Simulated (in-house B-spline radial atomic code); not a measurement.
# Cf²⁺: excited configurations

Aim: the energies of several excited configurations of Cf²⁺ above a reference configuration, each from its own self-consistent run.

Program: in-house B-spline radial atomic code version 1. Level of theory: scalar-relativistic (spin-free one-electron X2C) wB97X, spin-polarised, spherical density, exact exchange averaged over the configuration, Fermi nucleus, basis-set limit. These are calculated values, not measurements, unless marked.

## 1. The atom as given

- element: californium (Z = 98)
- charge: +2
- electrons: 96
- configuration: [Rn] 5f10
- Hamiltonian: scalar-relativistic (X2C)
- nucleus: Fermi, rms radius 5.843 fm

Outer shells as boxes (Hund's rule):

[Rn] 5f10
```
[Rn] core
5f [↑↓][↑↓][↑↓][↑ ][↑ ][↑ ][↑ ]
```

Where spins are not typed, each open shell is filled with up spins first.

## 2. The reference configuration

Input settings:

```ini
Z = 98
electrons = 96.0
configuration = [Rn] 5f10
hamiltonian = x2c
method = wb97x
spin_polarised = True
nucleus = fermi
rms_radius = 5.843482606682491
mass_number = 251
atomic_mass = 251.079587171
speed_of_light = 137.035999084
exact_exchange = averaged over the configuration
```

Launch:

```console
> python run_scf.py task.json out
```

The settings of every run stand in task.json; they run in order.

The program writes no log. Results of the run, from its result record (rounded, main fields):

```text
{
  "status": "converged",
  "scf [iteration, energy, orbital gradient]": [
    [1, -32930.111611, 1.87],
    [2, -32943.3973675, 0.794],
    [3, -32956.6498161, 0.195],
    [4, -32957.4780019, 0.0701],
    [5, -32957.5903054, 0.0329],
    [6, -32957.6063317, 0.00681],
    [7, -32957.6064603, 0.00422],
    [8, -32957.6071716, 0.00073],
    [9, -32957.6071923, 4.66e-05],
    [10, -32957.6071924, 6.14e-06],
    [11, -32957.6071924, 7.23e-07]
  ],
  "energy [hartree]": {"total": -32957.6071924, "kinetic": 41903.6408074, "nuclear": -86499.8510415, "coulomb": 12188.3675652, "exact_exchange": -98.0154245006, "xc": -451.749099063},
  "orbitals [hartree, bohr; first row names the columns]": [
    ["name", "occ", "eps", "<r>", "<r^2>", "<1/r>", "r_max"],
    ["1s up", 1.0, -4961.271, 0.011413, 0.00019088, 162.97, 0.006098],
    ["1s down", 1.0, -4961.2709, 0.011413, 0.00019088, 162.97, 0.006098],
    ["2s up", 1.0, -951.97602, 0.050879, 0.0031453, 39.423, 0.043448],
    ["2s down", 1.0, -951.97538, 0.050879, 0.0031453, 39.423, 0.043448],
    ["2p up", 3.0, -780.30304, 0.048398, 0.0028935, 27.029, 0.037077],
    ["2p down", 3.0, -780.30237, 0.048398, 0.0028935, 27.029, 0.037077],
    ["3s up", 1.0, -246.20904, 0.13355, 0.020587, 13.726, 0.12438],
    ["3s down", 1.0, -246.18756, 0.13354, 0.020585, 13.727, 0.12438],
    ["3p up", 3.0, -198.95535, 0.13862, 0.022431, 10.508, 0.12787],
    ["3p down", 3.0, -198.93197, 0.13862, 0.022429, 10.508, 0.12787],
    ["3d up", 5.0, -158.45452, 0.12774, 0.019075, 9.3756, 0.10531],
    ["3d down", 5.0, -158.43406, 0.12773, 0.019072, 9.3762, 0.10531],
    ["4s up", 1.0, -65.720994, 0.28873, 0.094278, 5.7448, 0.27639],
    ["4s down", 1.0, -65.707718, 0.28874, 0.094284, 5.7439, 0.27641],
    ["4p up", 3.0, -50.185643, 0.31206, 0.11075, 4.6388, 0.29673],
    ["4p down", 3.0, -50.174096, 0.31205, 0.11074, 4.6385, 0.29675],
    ["4d up", 5.0, -34.908852, 0.32459, 0.12123, 4.099, 0.30079],
    ["4d down", 5.0, -34.895429, 0.32454, 0.12119, 4.099, 0.30081],
    ["5s up", 1.0, -15.569391, 0.59158, 0.39141, 2.5386, 0.56553],
    ["5s down", 1.0, -15.505332, 0.59069, 0.3902, 2.5436, 0.56523],
    ["5p up", 3.0, -10.590574, 0.66576, 0.49769, 2.0824, 0.62827],
    ["5p down", 3.0, -10.50742, 0.6643, 0.49549, 2.0879, 0.6276],
    ["4f up", 7.0, -19.757293, 0.31577, 0.11598, 3.7403, 0.25788],
    ["4f down", 7.0, -19.73272, 0.31579, 0.11597, 3.7397, 0.25798],
    ["5d up", 5.0, -5.443585, 0.77678, 0.68568, 1.7174, 0.70627],
    ["5d down", 5.0, -5.3289386, 0.77429, 0.68143, 1.724, 0.70445],
    ["6s up", 1.0, -2.8126819, 1.3095, 1.9195, 1.0413, 1.1929],
    ["6s down", 1.0, -2.7195159, 1.3215, 1.9563, 1.0297, 1.1974],
    ["6p up", 3.0, -1.5995089, 1.6249, 2.9732, 0.79966, 1.4313],
    ["6p down", 3.0, -1.5368341, 1.6523, 3.077, 0.78334, 1.4451],
    ["5f up", 7.0, -0.86701249, 1.1615, 1.6559, 1.1514, 0.8723],
    ["5f down", 3.0, -0.77429343, 1.1935, 1.7744, 1.1333, 0.87038]
  ],
  "sum_r [bohr^k]": {"-1": 936.9749, "1": 50.00901, "2": 53.61717}
}
```

Wall time 4.4 s (1 thread, shared host).

## 3. [Xe] 4f14 5d9 5f10 6s2 6p6 7p1

Changes to the settings of step 2:

```diff
@@ -2,3 +2,3 @@
 electrons = 96.0
-configuration = [Rn] 5f10
+configuration = [Xe] 4f14 5d9 5f10 6s2 6p6 7p1
 hamiltonian = x2c
```

Result record:

```text
{
  "status": "converged",
  "iterations": 12,
  "energy [hartree]": {"total": -32952.7144, "kinetic": 41899.2283626, "nuclear": -86449.7158588, "coulomb": 12146.4818061, "exact_exchange": -97.5117752704, "xc": -451.196934698},
  "orbitals [hartree, bohr; first row names the columns]": [
    ["name", "occ", "eps", "<r>"],
    ["1s up", 1.0, -4961.7907, 0.011413],
    ["1s down", 1.0, -4961.7901, 0.011413],
    ["2s up", 1.0, -952.50299, 0.050879],
    ["2s down", 1.0, -952.49127, 0.050879],
    ["2p up", 3.0, -780.83058, 0.048397],
    ["2p down", 3.0, -780.81951, 0.048397],
    ["3s up", 1.0, -246.6973, 0.13354],
    ["3s down", 1.0, -246.66839, 0.13354],
    ["3p up", 3.0, -199.44339, 0.13862],
    ["3p down", 3.0, -199.41182, 0.13861],
    ["3d up", 5.0, -158.94812, 0.12773],
    ["3d down", 5.0, -158.916, 0.12772],
    ["4s up", 1.0, -66.198544, 0.2887],
    ["4s down", 1.0, -66.173094, 0.28873],
    ["4p up", 3.0, -50.661345, 0.31203],
    ["4p down", 3.0, -50.638579, 0.31201],
    ["4d up", 5.0, -35.38466, 0.32454],
    ["4d down", 5.0, -35.356953, 0.32453],
    ["5s up", 1.0, -16.025765, 0.5908],
    ["5s down", 1.0, -15.906729, 0.58959],
    ["5p up", 3.0, -11.032739, 0.66405],
    ["5p down", 3.0, -10.883689, 0.66249],
    ["4f up", 7.0, -20.231515, 0.31569],
    ["4f down", 7.0, -20.193231, 0.31563],
    ["5d up", 5.0, -5.8610788, 0.77181],
    ["5d down", 4.0, -5.6943243, 0.77023],
    ["5f up", 7.0, -1.207475, 1.0934],
    ["5f down", 3.0, -1.0756045, 1.1239],
    ["6s up", 1.0, -3.1067542, 1.2863],
    ["6s down", 1.0, -2.9981554, 1.3021],
    ["6p up", 3.0, -1.8394722, 1.5747],
    ["6p down", 3.0, -1.7713183, 1.602],
    ["7p up", 1.0, -0.52356196, 4.1356]
  ],
  "sum_r [bohr^k]": {"-1": 936.4651, "1": 52.28442, "2": 68.26479},
  "energy_minus_base [hartree]": 4.89279238
}
```

Wall time 4.9 s (1 thread, shared host).

energy_minus_base is the energy less that of the reference run.

## 4. Run with [Xe] 4f13 5d10 5f10 6s2 6p6 6d1

Changes to the settings of step 3:

```diff
@@ -2,3 +2,3 @@
 electrons = 96.0
-configuration = [Xe] 4f14 5d9 5f10 6s2 6p6 7p1
+configuration = [Xe] 4f13 5d10 5f10 6s2 6p6 6d1
 hamiltonian = x2c
```

Result record:

```text
{
  "status": "converged",
  "iterations": 12,
  "energy [hartree]": {"total": -32938.2358652, "kinetic": 41887.8573645, "nuclear": -86386.6924349, "coulomb": 12108.062259, "exact_exchange": -97.198291789, "xc": -450.264762007},
  "orbitals [hartree, bohr; first row names the columns]": [
    ["name", "occ", "eps", "<r>"],
    ["1s up", 1.0, -4962.4493, 0.011413],
    ["1s down", 1.0, -4962.4493, 0.011413],
    ["2s up", 1.0, -953.23255, 0.050882],
    ["2s down", 1.0, -953.22851, 0.050881],
    ["2p up", 3.0, -781.55475, 0.048401],
    ["2p down", 3.0, -781.55083, 0.0484],
    ["3s up", 1.0, -247.57648, 0.13355],
    ["3s down", 1.0, -247.49876, 0.13352],
    ["3p up", 3.0, -200.32089, 0.13862],
    ["3p down", 3.0, -200.23465, 0.13859],
    ["3d up", 5.0, -159.81562, 0.12774],
    ["3d down", 5.0, -159.73933, 0.1277],
    ["4s up", 1.0, -66.852262, 0.28804],
    ["4s down", 1.0, -66.75503, 0.28809],
    ["4p up", 3.0, -51.254515, 0.311],
    ["4p down", 3.0, -51.162683, 0.31106],
    ["4d up", 5.0, -35.94757, 0.32291],
    ["4d down", 5.0, -35.847879, 0.323],
    ["5s up", 1.0, -16.089788, 0.58672],
    ["5s down", 1.0, -15.994078, 0.58622],
    ["5p up", 3.0, -11.031175, 0.65884],
    ["5p down", 3.0, -10.922847, 0.65793],
    ["4f up", 7.0, -20.846783, 0.31284],
    ["4f down", 6.0, -20.739099, 0.31304],
    ["5d up", 5.0, -5.8029697, 0.76411],
    ["5d down", 5.0, -5.668325, 0.76262],
    ["5f up", 7.0, -1.0957177, 1.0854],
    ["5f down", 3.0, -0.98645341, 1.1041],
    ["6s up", 1.0, -2.9782603, 1.2876],
    ["6s down", 1.0, -2.8739267, 1.2977],
    ["6p up", 3.0, -1.7259642, 1.5889],
    ["6p down", 3.0, -1.6452601, 1.6111],
    ["6d up", 1.0, -0.66358401, 2.4847]
  ],
  "sum_r [bohr^k]": {"-1": 935.8256, "1": 50.86788, "2": 56.81111},
  "energy_minus_base [hartree]": 19.3713272
}
```

Run time: 5.1 s. Hardware: 1 thread, shared host.

## 5. Run with [Xe] 4f13 5d10 5f10 6s2 6p6 7s1

Changes to the settings of step 4:

```diff
@@ -2,3 +2,3 @@
 electrons = 96.0
-configuration = [Xe] 4f13 5d10 5f10 6s2 6p6 6d1
+configuration = [Xe] 4f13 5d10 5f10 6s2 6p6 7s1
 hamiltonian = x2c
```

Result record:

```text
{
  "status": "converged",
  "iterations": 12,
  "energy [hartree]": {"total": -32938.2823987, "kinetic": 41888.3440053, "nuclear": -86381.1017296, "coulomb": 12101.959796, "exact_exchange": -97.2930731323, "xc": -450.19139729},
  "orbitals [hartree, bohr; first row names the columns]": [
    ["name", "occ", "eps", "<r>"],
    ["1s up", 1.0, -4962.512, 0.011413],
    ["1s down", 1.0, -4962.511, 0.011413],
    ["2s up", 1.0, -953.29816, 0.050882],
    ["2s down", 1.0, -953.29436, 0.050881],
    ["2p up", 3.0, -781.62027, 0.048401],
    ["2p down", 3.0, -781.61676, 0.0484],
    ["3s up", 1.0, -247.64114, 0.13355],
    ["3s down", 1.0, -247.56297, 0.13352],
    ["3p up", 3.0, -200.38536, 0.13862],
    ["3p down", 3.0, -200.29887, 0.13859],
    ["3d up", 5.0, -159.88016, 0.12774],
    ["3d down", 5.0, -159.804, 0.1277],
    ["4s up", 1.0, -66.916717, 0.28803],
    ["4s down", 1.0, -66.819274, 0.28809],
    ["4p up", 3.0, -51.318789, 0.311],
    ["4p down", 3.0, -51.226954, 0.31106],
    ["4d up", 5.0, -36.011718, 0.32291],
    ["4d down", 5.0, -35.912237, 0.323],
    ["5s up", 1.0, -16.154596, 0.58674],
    ["5s down", 1.0, -16.058872, 0.58623],
    ["5p up", 3.0, -11.096295, 0.65897],
    ["5p down", 3.0, -10.9878, 0.65797],
    ["4f up", 7.0, -20.910949, 0.31284],
    ["4f down", 6.0, -20.803261, 0.31305],
    ["5d up", 5.0, -5.8695681, 0.76432],
    ["5d down", 5.0, -5.7339957, 0.76282],
    ["5f up", 7.0, -1.1608487, 1.079],
    ["5f down", 3.0, -1.0541491, 1.1008],
    ["6s up", 1.0, -3.0448673, 1.2822],
    ["6s down", 1.0, -2.9453959, 1.2968],
    ["6p up", 3.0, -1.7797398, 1.5833],
    ["6p down", 3.0, -1.7138025, 1.6026],
    ["7s up", 1.0, -0.73120257, 3.1743]
  ],
  "sum_r [bohr^k]": {"-1": 935.7705, "1": 51.45676, "2": 60.54434},
  "energy_minus_base [hartree]": 19.3247937
}
```

It took 4.8 s on 1 thread, shared host.

## 6. [Xe] 4f14 5d10 5f10 6s2 6p5 6d1

Changes to the settings of step 5:

```diff
@@ -2,3 +2,3 @@
 electrons = 96.0
-configuration = [Xe] 4f13 5d10 5f10 6s2 6p6 7s1
+configuration = [Xe] 4f14 5d10 5f10 6s2 6p5 6d1
 hamiltonian = x2c
```

Result record:

```text
{
  "status": "converged",
  "iterations": 11,
  "energy [hartree]": {"total": -32956.707112, "kinetic": 41902.3566231, "nuclear": -86487.5633758, "coulomb": 12177.835069, "exact_exchange": -97.6904545082, "xc": -451.644973845},
  "orbitals [hartree, bohr; first row names the columns]": [
    ["name", "occ", "eps", "<r>"],
    ["1s up", 1.0, -4961.3957, 0.011413],
    ["1s down", 1.0, -4961.3936, 0.011413],
    ["2s up", 1.0, -952.09002, 0.050879],
    ["2s down", 1.0, -952.08763, 0.050879],
    ["2p up", 3.0, -780.41783, 0.048398],
    ["2p down", 3.0, -780.4147, 0.048397],
    ["3s up", 1.0, -246.31774, 0.13355],
    ["3s down", 1.0, -246.29475, 0.13354],
    ["3p up", 3.0, -199.0642, 0.13862],
    ["3p down", 3.0, -199.039, 0.13862],
    ["3d up", 5.0, -158.56325, 0.12774],
    ["3d down", 5.0, -158.54108, 0.12773],
    ["4s up", 1.0, -65.830437, 0.28873],
    ["4s down", 1.0, -65.814387, 0.28874],
    ["4p up", 3.0, -50.29519, 0.31206],
    ["4p down", 3.0, -50.280691, 0.31205],
    ["4d up", 5.0, -35.018454, 0.32459],
    ["4d down", 5.0, -35.002198, 0.32454],
    ["5s up", 1.0, -15.680387, 0.59158],
    ["5s down", 1.0, -15.609079, 0.59079],
    ["5p up", 3.0, -10.70173, 0.66579],
    ["5p down", 3.0, -10.612646, 0.66452],
    ["4f up", 7.0, -19.866373, 0.31578],
    ["4f down", 7.0, -19.839332, 0.31578],
    ["5d up", 5.0, -5.5556891, 0.77691],
    ["5d down", 5.0, -5.4346183, 0.77345],
    ["5f up", 7.0, -0.97751987, 1.1497],
    ["5f down", 3.0, -0.86276561, 1.1673],
    ["6s up", 1.0, -2.9266631, 1.3057],
    ["6s down", 1.0, -2.7738173, 1.3111],
    ["6p up", 3.0, -1.7069304, 1.6108],
    ["6p down", 2.0, -1.5908133, 1.6417],
    ["6d up", 1.0, -0.66614752, 2.501]
  ],
  "sum_r [bohr^k]": {"-1": 936.8501, "1": 50.61602, "2": 56.86102},
  "energy_minus_base [hartree]": 0.900080396
}
```

It took 4.6 s on 1 thread, shared host.

## 7. [Xe] 4f14 5d10 5f10 6s2 6p5 6f1

Changes to the settings of step 6:

```diff
@@ -2,3 +2,3 @@
 electrons = 96.0
-configuration = [Xe] 4f14 5d10 5f10 6s2 6p5 6d1
+configuration = [Xe] 4f14 5d10 5f10 6s2 6p5 6f1
 hamiltonian = x2c
```

Result record:

```text
{
  "status": "converged",
  "iterations": 26,
  "energy [hartree]": {"total": -32956.2959512, "kinetic": 41902.0082071, "nuclear": -86468.3959547, "coulomb": 12159.2827044, "exact_exchange": -97.6639128317, "xc": -451.526995272},
  "orbitals [hartree, bohr; first row names the columns]": [
    ["name", "occ", "eps", "<r>"],
    ["1s up", 1.0, -4961.592, 0.011413],
    ["1s down", 1.0, -4961.5898, 0.011413],
    ["2s up", 1.0, -952.28628, 0.050879],
    ["2s down", 1.0, -952.28462, 0.050879],
    ["2p up", 3.0, -780.61421, 0.048397],
    ["2p down", 3.0, -780.61172, 0.048397],
    ["3s up", 1.0, -246.51114, 0.13355],
    ["3s down", 1.0, -246.48802, 0.13354],
    ["3p up", 3.0, -199.25758, 0.13862],
    ["3p down", 3.0, -199.23224, 0.13862],
    ["3d up", 5.0, -158.75677, 0.12774],
    ["3d down", 5.0, -158.73483, 0.12773],
    ["4s up", 1.0, -66.023499, 0.28873],
    ["4s down", 1.0, -66.007796, 0.28874],
    ["4p up", 3.0, -50.488313, 0.31206],
    ["4p down", 3.0, -50.474159, 0.31205],
    ["4d up", 5.0, -35.211447, 0.32459],
    ["4d down", 5.0, -35.195728, 0.32454],
    ["5s up", 1.0, -15.873296, 0.59163],
    ["5s down", 1.0, -15.802843, 0.59081],
    ["5p up", 3.0, -10.895589, 0.66593],
    ["5p down", 3.0, -10.806815, 0.6646],
    ["4f up", 7.0, -20.05932, 0.31578],
    ["4f down", 7.0, -20.032487, 0.31579],
    ["5d up", 5.0, -5.7516411, 0.77723],
    ["5d down", 5.0, -5.6302083, 0.77379],
    ["5f up", 7.0, -1.1717659, 1.1337],
    ["5f down", 3.0, -1.0607435, 1.152],
    ["6s up", 1.0, -3.1232927, 1.3011],
    ["6s down", 1.0, -2.9779665, 1.3092],
    ["6p up", 3.0, -1.8875895, 1.5886],
    ["6p down", 2.0, -1.7888583, 1.6204],
    ["6f up", 1.0, -0.28093061, 6.1861]
  ],
  "sum_r [bohr^k]": {"-1": 936.6546, "1": 54.03207, "2": 90.76157},
  "energy_minus_base [hartree]": 1.31124117
}
```

Wall time 11 s (1 thread, shared host).

Radial density 4πr²n(r) and radial functions P(r) = rR(r):

```csv
r (bohr),4πr²n,5f down,6p down,6f up
0.00187,91.98,0.0000,0.0104,0.0000
0.00306,128.1,0.0000,0.0205,0.0000
0.00501,154.7,0.0000,0.0399,0.0000
0.00820,151.8,0.0001,0.0745,0.0000
0.0134,127.6,0.0006,0.1263,0.0001
0.0220,145.4,0.0032,0.1757,0.0003
0.0359,196.1,0.0157,0.1493,0.0016
0.0588,160.0,0.0658,-0.0409,0.0068
0.0962,184.6,0.2111,-0.2384,0.0219
0.157,138.6,0.4488,0.0170,0.0465
0.257,141.2,0.4661,0.3240,0.0477
0.421,65.11,-0.1533,-0.2827,-0.0174
0.689,45.38,-0.9031,-0.2671,-0.0921
1.13,19.74,-0.8997,0.7594,-0.0697
1.85,5.857,-0.4617,0.7791,0.0465
3.02,0.4069,-0.1310,0.2136,0.2232
4.94,0.2052,-0.0108,0.0100,0.4511
8.09,0.1013,-0.0001,0.0000,0.3183
13.2,0.002508,0.0000,0.0001,0.0501
21.7,4.343e-07,0.0000,0.0000,0.0007
```

On the record's full grid the radial density has clear maxima near r = 0.0064, 0.036, 0.096, 0.26, 4.9 bohr.

X-ray form factor of the spherical density:

| sinθ/λ (1/Å) | f (electrons) |
| --- | --- |
| 0 | 96.000 |
| 0.1 | 91.574 |
| 0.2 | 83.472 |
| 0.3 | 74.158 |
| 0.4 | 65.882 |
| 0.6 | 53.490 |
| 0.8 | 44.792 |
| 1 | 38.315 |
| 1.4 | 28.993 |
| 1.8 | 22.217 |
| 2.5 | 15.427 |
| 4 | 9.901 |
| 6 | 5.669 |

## 8. [Rn] 5f9 7d1

Changes to the settings of step 7:

```diff
@@ -2,3 +2,3 @@
 electrons = 96.0
-configuration = [Xe] 4f14 5d10 5f10 6s2 6p5 6f1
+configuration = [Rn] 5f9 7d1
 hamiltonian = x2c
```

Result record:

```text
{
  "status": "converged",
  "iterations": 15,
  "energy [hartree]": {"total": -32957.0993647, "kinetic": 41903.6631452, "nuclear": -86463.0496465, "coulomb": 12151.6016562, "exact_exchange": -97.8918645879, "xc": -451.422655097},
  "orbitals [hartree, bohr; first row names the columns]": [
    ["name", "occ", "eps", "<r>"],
    ["1s up", 1.0, -4961.6499, 0.011413],
    ["1s down", 1.0, -4961.6498, 0.011413],
    ["2s up", 1.0, -952.36548, 0.05088],
    ["2s down", 1.0, -952.36447, 0.050879],
    ["2p up", 3.0, -780.69193, 0.048398],
    ["2p down", 3.0, -780.69092, 0.048398],
    ["3s up", 1.0, -246.61234, 0.13355],
    ["3s down", 1.0, -246.58403, 0.13354],
    ["3p up", 3.0, -199.35892, 0.13862],
    ["3p down", 3.0, -199.3281, 0.13862],
    ["3d up", 5.0, -158.85722, 0.12774],
    ["3d down", 5.0, -158.83018, 0.12773],
    ["4s up", 1.0, -66.122126, 0.28872],
    ["4s down", 1.0, -66.104631, 0.28874],
    ["4p up", 3.0, -50.58617, 0.31206],
    ["4p down", 3.0, -50.57099, 0.31205],
    ["4d up", 5.0, -35.309595, 0.32459],
    ["4d down", 5.0, -35.291922, 0.32453],
    ["5s up", 1.0, -15.976344, 0.59151],
    ["5s down", 1.0, -15.891543, 0.59033],
    ["5p up", 3.0, -10.996288, 0.66543],
    ["5p down", 3.0, -10.88631, 0.66355],
    ["4f up", 7.0, -20.160528, 0.31576],
    ["4f down", 7.0, -20.128205, 0.31578],
    ["5d up", 5.0, -5.8440831, 0.77511],
    ["5d down", 5.0, -5.6937044, 0.77209],
    ["6s up", 1.0, -3.1570568, 1.2928],
    ["6s down", 1.0, -3.03689, 1.3069],
    ["6p up", 3.0, -1.9023878, 1.5781],
    ["6p down", 3.0, -1.8197701, 1.6069],
    ["5f up", 7.0, -1.2310983, 1.1111],
    ["5f down", 2.0, -1.1080354, 1.1348],
    ["7d up", 1.0, -0.33357188, 6.0687]
  ],
  "sum_r [bohr^k]": {"-1": 936.6001, "1": 54.08249, "2": 89.83816},
  "energy_minus_base [hartree]": 0.507827694
}
```

Run time: 6.2 s. Hardware: 1 thread, shared host.

## 9. All configurations in order

| net move | configuration | 2|M_S|+1 | energy above the reference (eV) | largest <r> (bohr) |
| --- | --- | --- | --- | --- |
| 5f → 7d | [Rn] 5f9 7d1 | 7 | 13.819 | 6.07 |
| 6p → 6d | [Xe] 4f14 5d10 5f10 6s2 6p5 6d1 | 7 | 24.492 | 2.50 |
| 6p → 6f | [Xe] 4f14 5d10 5f10 6s2 6p5 6f1 | 7 | 35.681 | 6.19 |
| 5d → 7p | [Xe] 4f14 5d9 5f10 6s2 6p6 7p1 | 7 | 133.14 | 4.14 |
| 4f → 7s | [Xe] 4f13 5d10 5f10 6s2 6p6 7s1 | 7 | 525.85 | 3.17 |
| 4f → 6d | [Xe] 4f13 5d10 5f10 6s2 6p6 6d1 | 7 | 527.12 | 2.48 |

What this shows: At the bottom stands 5f → 7d (13.819 eV), at the top 4f → 6d (527.12 eV). 4 of them lie more than 60 % above minus the reference's highest level (21.070 eV), in the range where a state can decay by emitting an electron. The reference has 2|M_S|+1 = 5; 6 of the configurations differ from it in spin. These are spherical averages at the typed spins, not spectroscopic levels.
